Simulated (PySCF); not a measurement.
# C2H10GeN2OSi: a tour of settings

Which settings matter for C2H10GeN2OSi (`CC(=O)N[SiH2][NH][GeH3]`), and how do bad ones show?

Computed with PySCF 2.14.0, with density-fitted response routines of our own, on a single molecule, in the gas phase or a continuum. Atoms are numbered from 0 throughout.

## Step 1: The molecule as given

17 atoms, charge 0, multiplicity 1; geometry from: GFN2-xTB.

Bonds of the start (Å): C0–C1 1.51, C1–O2 1.22, C1–N3 1.34, N3–Si4 1.76, Si4–N5 1.71, N5–Ge6 1.85, C0–H7 1.09, C0–H8 1.09, C0–H9 1.09, N3–H10 1.01, Si4–H11 1.47, Si4–H12 1.46, N5–H13 1.01, Ge6–H14 1.49, Ge6–H15 1.49, Ge6–H16 1.52.

## Step 2: Shielding tensors: revPBE/pcSseg-1

The job: settings as JSON, then the geometry in Å.

```
{"job": {"kind": "nmr", "xc": "revPBE", "basis": "pcSseg-1", "pop": false, "gauge": [0, 0, 50], "scf": {"max_cycle": 98}}, "charge": 0, "multiplicity": 1}
C      2.572786     0.909889     0.093981
C      1.141932     0.436549     0.233328
O      0.209165     1.218400     0.290899
N      0.965368    -0.891768     0.301492
Si    -0.628970    -1.625667     0.475895
N     -1.732833    -0.834597    -0.558678
Ge    -2.153332     0.967613    -0.663625
H      2.586293     1.985720    -0.055906
H      3.127630     0.667848     0.998840
H      3.052298     0.418226    -0.749950
H      1.792002    -1.461480     0.227919
H     -0.928417    -1.546125     1.910901
H     -0.427383    -2.993295    -0.004329
H     -2.466393    -1.422553    -0.919276
H     -2.287338     1.621915     0.665104
H     -1.285678     1.666401    -1.655043
H     -3.544129     0.894954    -1.282114
```

Method: common gauge origin revPBE/pcSseg-1 NMR shielding, non-relativistic, gas phase.

On the command line:

```sh
> OMP_NUM_THREADS=1 python probes_run.py task.json out
```

This one command runs all jobs of the session in turn.

What it wrote:

```text
final grid: 134296 points
cycle   1  E = -2632.6861832602  dE =  1.931e-01  |g| = 1.480e+00  |ddm| = 3.882e+00
cycle   2  E = -2631.1801898113  dE =  1.506e+00  |g| = 2.962e+00  |ddm| = 4.408e+00
cycle   3  E = -2632.7751149083  dE = -1.595e+00  |g| = 9.779e-01  |ddm| = 4.203e+00
cycle   4  E = -2632.9550044596  dE = -1.799e-01  |g| = 1.897e-01  |ddm| = 7.885e-01
cycle   5  E = -2632.9567528597  dE = -1.748e-03  |g| = 1.658e-01  |ddm| = 2.643e-01
cycle   6  E = -2632.9623410679  dE = -5.588e-03  |g| = 2.553e-02  |ddm| = 1.444e-01
cycle   7  E = -2632.9624623885  dE = -1.213e-04  |g| = 1.039e-02  |ddm| = 3.031e-02
cycle   8  E = -2632.9624838384  dE = -2.145e-05  |g| = 2.867e-03  |ddm| = 9.937e-03
cycle   9  E = -2632.9624855499  dE = -1.711e-06  |g| = 5.879e-04  |ddm| = 2.874e-03
cycle  10  E = -2632.9624856237  dE = -7.385e-08  |g| = 2.239e-04  |ddm| = 6.649e-04
cycle  11  E = -2632.9624856349  dE = -1.117e-08  |g| = 5.504e-05  |ddm| = 2.254e-04
cycle  12  E = -2632.9624856357  dE = -7.567e-10  |g| = 1.840e-05  |ddm| = 7.966e-05
converged SCF energy = -2632.9624856357

GIAO shielding tensors (ppm)
atom      isotropic    diamagn.    paramagn.     s11        s22        s33       span
  0 C      207.619     242.474     -34.856   -561.398    198.920    985.334   1546.732
  1 C      292.046     790.246    -498.200   -848.580    354.787   1369.931   2218.511
  2 O      725.656    1730.724   -1005.068   -734.535    846.340   2065.163   2799.699
  3 N      354.157     901.342    -547.185   -944.227    395.641   1611.056   2555.283
  4 Si    1028.369    2359.834   -1331.465   -100.699   1247.412   1938.395   2039.093
  5 N     -397.880    -794.772     396.892  -2518.753   -555.980   1881.094   4399.847
  6 Ge    1159.806    2218.178   -1058.372    629.773   1116.080   1733.566   1103.793
  7 H       -4.992    -483.529     478.536   -772.998    -66.370    824.391   1597.389
  8 H      575.101    2864.748   -2289.647   -353.410    831.853   1246.860   1600.270
  9 H     -423.841   -2742.506    2318.664  -1135.362   -660.241    524.079   1659.441
 10 H       71.501    -106.847     178.348  -1163.873     61.302   1317.075   2480.948
 11 H     2337.526    4976.628   -2639.102     21.809   3461.495   3529.275   3507.467
 12 H     -422.511    -912.952     490.441  -2088.306   -662.767   1483.540   3571.846
 13 H     -798.103   -2488.342    1690.238  -2481.382  -1271.358   1358.430   3839.813
 14 H     4395.233    6597.977   -2202.744   -538.471   6540.399   7183.771   7722.243
 15 H    -3408.924   -5670.201    2261.277  -6368.856  -5176.308   1318.392   7687.248
 16 H    -2183.369   -3418.081    1234.713  -5340.511  -3326.620   2117.024   7457.535
```

Run time: 48 s. Hardware: 1 thread of Arm Neoverse N1, shared host; peak memory 0.73 GiB.

The run ended normally, but its values are not to be used for the molecule: a common gauge origin replaces GIAOs, so the shieldings depend on where the origin lies.

## Step 3: TDDFT and polarisability: HSE06/ANO-RCC-VDZP in benzene

Settings changed since step 2:

```diff
@@ -1,2 +1,2 @@
-{"job": {"kind": "nmr", "xc": "revPBE", "basis": "pcSseg-1", "pop": false, "gauge": [0, 0, 50], "scf": {"max_cycle": 98}}, "charge": 0, "multiplicity": 1}
+{"job": {"kind": "uv", "xc": "HSE06", "basis": "ANO-RCC-VDZP", "solvent": "benzene", "nstates": 25, "ntriplets": 2, "tda": true, "scf": {"guess": "vsap"}}, "charge": 0, "multiplicity": 1}
 C      2.572786     0.909889     0.093981
```

With the program's defaults for keys left out, this is: TDA HSE06/ANO-RCC-VDZP, vertical, IEF-PCM benzene (non-equilibrium linear response), core orbitals frozen in the response.

What it wrote:

```text
final grid: 134296 points
cycle   1  E = -2609.1387046786  dE =  8.565e+00  |g| = 5.164e+00  |ddm| = 2.243e+01
cycle   2  E = -2586.7971076684  dE =  2.234e+01  |g| = 9.371e+00  |ddm| = 2.397e+01
cycle   3  E = -2617.4566214937  dE = -3.066e+01  |g| = 2.993e+00  |ddm| = 8.947e+00
cycle   4  E = -2617.1429894043  dE =  3.136e-01  |g| = 2.573e+00  |ddm| = 4.880e+00
cycle   5  E = -2619.2781740168  dE = -2.135e+00  |g| = 1.276e+00  |ddm| = 4.285e+00
cycle   6  E = -2619.5722465940  dE = -2.941e-01  |g| = 6.030e-01  |ddm| = 1.172e+00
cycle   7  E = -2619.6341374907  dE = -6.189e-02  |g| = 2.506e-01  |ddm| = 6.750e-01
cycle   8  E = -2619.6460845578  dE = -1.195e-02  |g| = 1.140e-01  |ddm| = 3.260e-01
cycle   9  E = -2619.6484401672  dE = -2.356e-03  |g| = 2.660e-02  |ddm| = 1.155e-01
cycle  10  E = -2619.6485425564  dE = -1.024e-04  |g| = 1.503e-02  |ddm| = 3.369e-02
cycle  11  E = -2619.6485903606  dE = -4.780e-05  |g| = 3.929e-03  |ddm| = 1.456e-02
cycle  12  E = -2619.6485937597  dE = -3.399e-06  |g| = 7.046e-04  |ddm| = 4.442e-03
cycle  13  E = -2619.6485938445  dE = -8.486e-08  |g| = 2.232e-04  |ddm| = 7.219e-04
cycle  14  E = -2619.6485938534  dE = -8.839e-09  |g| = 6.899e-05  |ddm| = 2.381e-04
cycle  15  E = -2619.6485938538  dE = -4.011e-10  |g| = 5.874e-05  |ddm| = 9.566e-05
cycle  16  E = -2619.6485938544  dE = -6.448e-10  |g| = 1.012e-05  |ddm| = 5.186e-05
converged SCF energy = -2619.6485938544

Static polarisability (au): isotropic 98.957, principal 79.821 104.532 112.519

Singlet excitations
state   eV       nm        f      main configurations
  1   5.8282    212.7   0.00524   H-1->L 0.66, H->L 0.17, H-1->L+2 0.09
  2   5.9754    207.5   0.00628   H->L 0.68, H-1->L 0.12, H->L+1 0.08
  3   6.2146    199.5   0.01506   H->L+1 0.83, H->L 0.10
  4   6.5849    188.3   0.00998   H->L+2 0.86
  5   6.7095    184.8   0.04045   H-1->L+1 0.94
  6   6.8342    181.4   0.01617   H-2->L+1 0.83, H-2->L 0.09
  7   6.8970    179.8   0.07398   H-2->L 0.54, H-2->L+1 0.13, H-1->L+2 0.12
  8   7.1073    174.4   0.04995   H->L+3 0.89
  9   7.2339    171.4   0.02697   H-1->L+2 0.61, H-2->L 0.15, H-2->L+2 0.12
 10   7.3907    167.8   0.00949   H->L+4 0.92
 11   7.5550    164.1   0.05500   H-2->L+2 0.60, H-1->L+2 0.10
 12   7.6596    161.9   0.01431   H-1->L+3 0.85, H-2->L+2 0.08
 13   7.7180    160.6   0.02532   H->L+5 0.83
 14   7.9328    156.3   0.03006   H-3->L 0.48, H-2->L+3 0.36
 15   7.9372    156.2   0.00930   H-2->L+3 0.38, H-1->L+4 0.29, H-3->L 0.27
 16   7.9869    155.2   0.09072   H->L+6 0.73
 17   8.0487    154.0   0.01581   H-1->L+4 0.30, H-2->L+4 0.24, H-3->L 0.10
 18   8.0818    153.4   0.00655   H-2->L+4 0.27, H-3->L+1 0.26, H-1->L+4 0.24
 19   8.1461    152.2   0.01971   H-2->L+4 0.36, H-3->L+1 0.25, H->L+8 0.20
 20   8.1709    151.7   0.11068   H-3->L+1 0.26, H->L+8 0.25, H->L+7 0.23
 21   8.4145    147.3   0.01488   H->L+7 0.44, H->L+8 0.33, H->L+6 0.15
 22   8.4835    146.1   0.03887   H-1->L+5 0.45, H-2->L+5 0.41
 23   8.4939    146.0   0.00636   H-3->L+2 0.83
 24   8.5505    145.0   0.10405   H-4->L 0.56, H-1->L+5 0.20, H-2->L+5 0.15
 25   8.5838    144.4   0.01565   H-2->L+5 0.33, H-4->L 0.30, H-1->L+5 0.21

Triplet excitations (Tamm-Dancoff, eV): 5.3713 5.5302
```

Run time: 1.9 min. Hardware: 1 thread of Arm Neoverse N1, shared host; peak memory 1 GiB.

The orbitals next to the gap, with their largest atomic shares:

| orbital | eV | atoms |
| --- | --- | --- |
| HOMO−3 | -8.49 | Ge6 29 %, H16 29 %, O2 11 % |
| HOMO−2 | -7.45 | N3 36 %, O2 29 %, C1 9 % |
| HOMO−1 | -7.21 | O2 53 %, C1 11 %, C0 8 % |
| HOMO | -6.67 | N5 59 %, Si4 12 %, H15 6 % |
| LUMO | -0.17 | C1 30 %, Si4 15 %, O2 14 % |
| LUMO+1 | -0.12 | H10 19 %, H9 13 %, H8 11 % |
| LUMO+2 | 0.41 | H13 18 %, Si4 13 %, C1 10 % |

With each of the 25 states as a Gaussian band of 0.4 eV half-width at 1/e, the curve within the window shown has maxima at 178 nm (ε 7,700), 153 nm (ε 14,000) L/(mol cm). Beyond the last state computed it falls off for lack of states. The curve at chosen wavelengths:

```tsv
nm	ε (L/mol/cm)
140	3552
144	8469
148	12469
152	14147
156	13218
159	11255
163	8603
167	7155
171	7018
175	7508
179	7666
183	6917
187	5430
190	4197
194	2820
198	1921
202	1408
206	1101
210	869
214	660
218	471
221	348
225	219
229	127
233	69
237	35
```

Further results of this job:

| property | computed |
| --- | --- |
| dipole moment (D) | 4.13 |
| polarisability (Å³) | 14.66 |
| HOMO–LUMO gap (eV) | 6.50 |
| −ε(HOMO) (eV) | 6.67 |

## Step 4: Ultraviolet spectrum: X3LYP/6-311G**

Settings changed since step 3:

```diff
@@ -1,2 +1,2 @@
-{"job": {"kind": "uv", "xc": "HSE06", "basis": "ANO-RCC-VDZP", "solvent": "benzene", "nstates": 25, "ntriplets": 2, "tda": true, "scf": {"guess": "vsap"}}, "charge": 0, "multiplicity": 1}
+{"job": {"kind": "uv", "xc": "X3LYP", "basis": "6-311G**", "nstates": 3, "ntriplets": 2, "tda": false, "scf": {"conv": 1e-06}}, "charge": 0, "multiplicity": 1}
 C      2.572786     0.909889     0.093981
```

Level: TDDFT X3LYP/6-311G**, vertical, gas phase, core orbitals frozen in the response.

What it wrote:

```text
final grid: 134296 points
cycle   1  E = -2633.1251236041  dE = -9.842e-01  |g| = 1.897e+00  |ddm| = 3.258e+00
cycle   2  E = -2632.4721489844  dE =  6.530e-01  |g| = 2.336e+00  |ddm| = 2.868e+00
cycle   3  E = -2633.2396771860  dE = -7.675e-01  |g| = 8.506e-01  |ddm| = 2.657e+00
cycle   4  E = -2633.3606379221  dE = -1.210e-01  |g| = 3.082e-01  |ddm| = 6.889e-01
cycle   5  E = -2633.3724072868  dE = -1.177e-02  |g| = 6.978e-02  |ddm| = 1.993e-01
cycle   6  E = -2633.3732137485  dE = -8.065e-04  |g| = 3.381e-02  |ddm| = 7.357e-02
cycle   7  E = -2633.3734241383  dE = -2.104e-04  |g| = 4.551e-03  |ddm| = 2.486e-02
cycle   8  E = -2633.3734277018  dE = -3.563e-06  |g| = 2.019e-03  |ddm| = 4.348e-03
cycle   9  E = -2633.3734285286  dE = -8.268e-07  |g| = 3.543e-04  |ddm| = 1.729e-03
converged SCF energy = -2633.3734285286

Static polarisability (au): isotropic 87.954, principal 71.919 91.627 100.315

Singlet excitations
state   eV       nm        f      main configurations
  1   5.6966    217.6   0.00501   H-1->L 0.54, H->L 0.29
  2   5.8216    213.0   0.00648   H->L 0.67, H-1->L 0.21
  3   6.3342    195.7   0.01320   H->L+1 0.94

Triplet excitations (Tamm-Dancoff, eV): 5.2833 5.4300
```

Wall time 62 s (1 thread of Arm Neoverse N1, shared host); peak memory 1.1 GiB.

In short: HOMO -6.84 eV, LUMO 0.01 eV; lowest singlet 5.70 eV.

## Step 5: NMR shieldings: OLYP/pcSseg-1

Settings changed since step 4:

```diff
@@ -1,2 +1,2 @@
-{"job": {"kind": "uv", "xc": "X3LYP", "basis": "6-311G**", "nstates": 3, "ntriplets": 2, "tda": false, "scf": {"conv": 1e-06}}, "charge": 0, "multiplicity": 1}
+{"job": {"kind": "nmr", "xc": "OLYP", "basis": "pcSseg-1", "pop": true, "scf": {"guess": "1e", "max_cycle": 91}}, "charge": 0, "multiplicity": 5}
 C      2.572786     0.909889     0.093981
```

Method: OLYP/pcSseg-1.

What it wrote:

```text
NotImplementedError: this response code serves closed shells only; the SCF ended at -2633.34166100 Eh with <S^2> = 6.0073
```

It took 2.5 min on 1 thread of Arm Neoverse N1, shared host; peak memory 0.51 GiB.

Diagnosis: The input makes an open shell, and this response code serves closed shells alone. 

(Continued in part 2 of 2.)
